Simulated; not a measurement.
# RuPt3: one candidate structure

Where does RuPt3 go from the start given, A15 type (Pm-3n, No. 223)?

Program: an electronic-structure code. Level of theory: DFT PBE, scalar-relativistic, plane waves, PAW. These are calculated values, not measurements.

1 further run of the same task is left out (it didn't finish).

**1. The starting structure**

Symmetry: Pm-3n, No. 223, cubic system. The conventional cell has a = 4.952 Å, b = 4.952 Å, c = 4.952 Å, α = 90.00°, β = 90.00°, γ = 90.00°. Ru (site symmetry m-3) has 12 Pt at 2.77 Å as nearest neighbours. Around Pt (site symmetry -4m2) lie 2 Pt at 2.48 Å and 4 Ru at 2.77 Å.

As a file:

```
CELL_PARAMETERS angstrom
4.95227 0.00000 0.00000
0.00000 4.95227 0.00000
0.00000 0.00000 4.95227
ATOMIC_POSITIONS crystal
Ru 0.00000 0.00000 0.00000
Ru 0.50000 0.50000 0.50000
Pt 0.00000 0.50000 0.25000
Pt 0.00000 0.50000 0.75000
Pt 0.25000 0.00000 0.50000
Pt 0.75000 0.00000 0.50000
Pt 0.50000 0.75000 0.00000
Pt 0.50000 0.25000 0.00000
```

**2. Quick check of gap, pressure and forces**

input.yaml

```yaml
crystal:
  lattice:
    - [4.9522675646, 0.0, 0.0]
    - [0.0, 4.9522675646, 0.0]
    - [0.0, 0.0, 4.9522675646]
  atoms:
    - { symbol: Ru, position: [0.0, 0.0, 0.0] }
    - { symbol: Ru, position: [0.5, 0.5, 0.5] }
    - { symbol: Pt, position: [0.0, 0.5, 0.25] }
    - { symbol: Pt, position: [0.0, 0.5, 0.75] }
    - { symbol: Pt, position: [0.25, 0.0, 0.5] }
    - { symbol: Pt, position: [0.75, 0.0, 0.5] }
    - { symbol: Pt, position: [0.5, 0.75, 0.0] }
    - { symbol: Pt, position: [0.5, 0.25, 0.0] }
basis:
  ecutwfc: 420
kpoints:
  mp_grid: { grid: [4, 4, 4] }
hamiltonian:
  xc: pbe
scf:
  occupations: { method: gaussian, width: 0.1 }
  lower_state_search: "off"
output:
  forces: true
  stress: true
  eigenvalues: true
```

Launch:

```console
dft run input.yaml --threads 1 --pin off --max-ram 2560MiB --backend cpu --events-out ev --progress --plain --runs-dir out
```

Standard output, shortened:

```text
[...]
SCF converged after 6 iterations
Free energy (F): -86892.715725 eV
[...]
E sigma→0 (E₀):  -86892.657619 eV
Entropy (-TS):   -0.116212 eV (-14.527 meV/atom)
Fermi energy:    22.647140 eV
[...]
--- Forces (eV/Å), atoms counted from 1 ---
  atom   1  Ru     0.00000000     0.00000000    -0.00000000
  atom   2  Ru     0.00000000    -0.00000000     0.00000000
  atom   3  Pt     0.00000000     0.00000000     0.00000000
  atom   4  Pt     0.00000000    -0.00000000     0.00000000
  atom   5  Pt     0.00000000    -0.00000000     0.00000000
  atom   6  Pt    -0.00000000     0.00000000     0.00000000
  atom   7  Pt     0.00000000     0.00000000     0.00000000
  atom   8  Pt    -0.00000000     0.00000000     0.00000000
[...]
--- Stress (GPa, compression-positive) ---
       10.028165       0.000000       0.000000
       -0.000000      10.028165       0.000000
        0.000000       0.000000      10.028165
  P = ⅓ Tr σ = 10.0282 GPa (100.282 kbar)
--- Band table (eV; the first three rows and the last of 10) ---
[...]
```

It took 6.2 s on 1 thread of Arm Neoverse V1, shared host; peak memory 0.41 GiB.

The probe gives pressure 10.0 GPa, largest force 0.00 eV/Å, gap on this mesh none (metal). Stress or forces are large, so a loose relaxation on a coarse mesh comes first.

[end of part 1 of 4]
